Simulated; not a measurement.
# Fractional charge and spin in the 7s shell of berkelium

An exercise on one series of results from a longer session: the logs are not shown, and one member is left open.

Method: scalar-relativistic Kohn-Sham, r2SCAN, spin-polarised, spherical densities, finite nucleus. Code: a radial shooting solver on a logarithmic mesh, Libxc functionals.

**Starting point**

| Property | Result |
| --- | --- |
| element | berkelium (Z = 97) |
| configuration | [Rn] 5f(up 4.5, down 4.5) 7s(up 1, down 1) |
| nuclear rms radius | 5.8153 fm |

A shell typed twice in an input gives spin up, then spin down.

Set-up of the first run:

Settings of this run:

```text
Z 97
configuration [Rn] 5f4.5 5f4.5 7s1 7s1
relativity scalar-relativistic
functional r2scan,r2scan
spin polarised
nucleus finite rms 5.8153 fm
c 137.035999084
```

Steps of the session up to this table: 7s: up 1, down 1.

One of the session's tables, all rows but one given; the rest of the session is left out.

It belongs to the step «7s: up 1, down 1». From the orbitals of this run (lengths in bohr):

| level | <r> | outermost maximum (interpolated) | 90 % within | nodes |
| --- | --- | --- | --- | --- |
| 4f | 0.3215 | 0.262 | 0.495 | 0 |
| 5s | 0.6032 | 0.576 | 0.850 | 4 |
| 5p | 0.6807 | 0.641 | 0.966 | 3 |
| 5d | 0.7899 | 0.717 | 1.15 | 2 |
| 6s | 1.335 | 1.22 | 1.90 | 5 |
| 6p | 1.683 | 1.47 | 2.45 | 4 |
| 7s | ? | ? | ? | ? |
| 5f | 1.245 | 0.895 | 2.03 | 1 |

Q: Estimate the row for 7s from the others.

As computed: <r>: 4.047; outermost maximum (interpolated): 3.42; 90 % within: 5.98; nodes: 6. In the column «<r>» it is the highest.

Run times: 15 timed runs behind this took 0.28 to 0.32 s of wall time each (median 0.32 s), on one thread (processor not recorded).
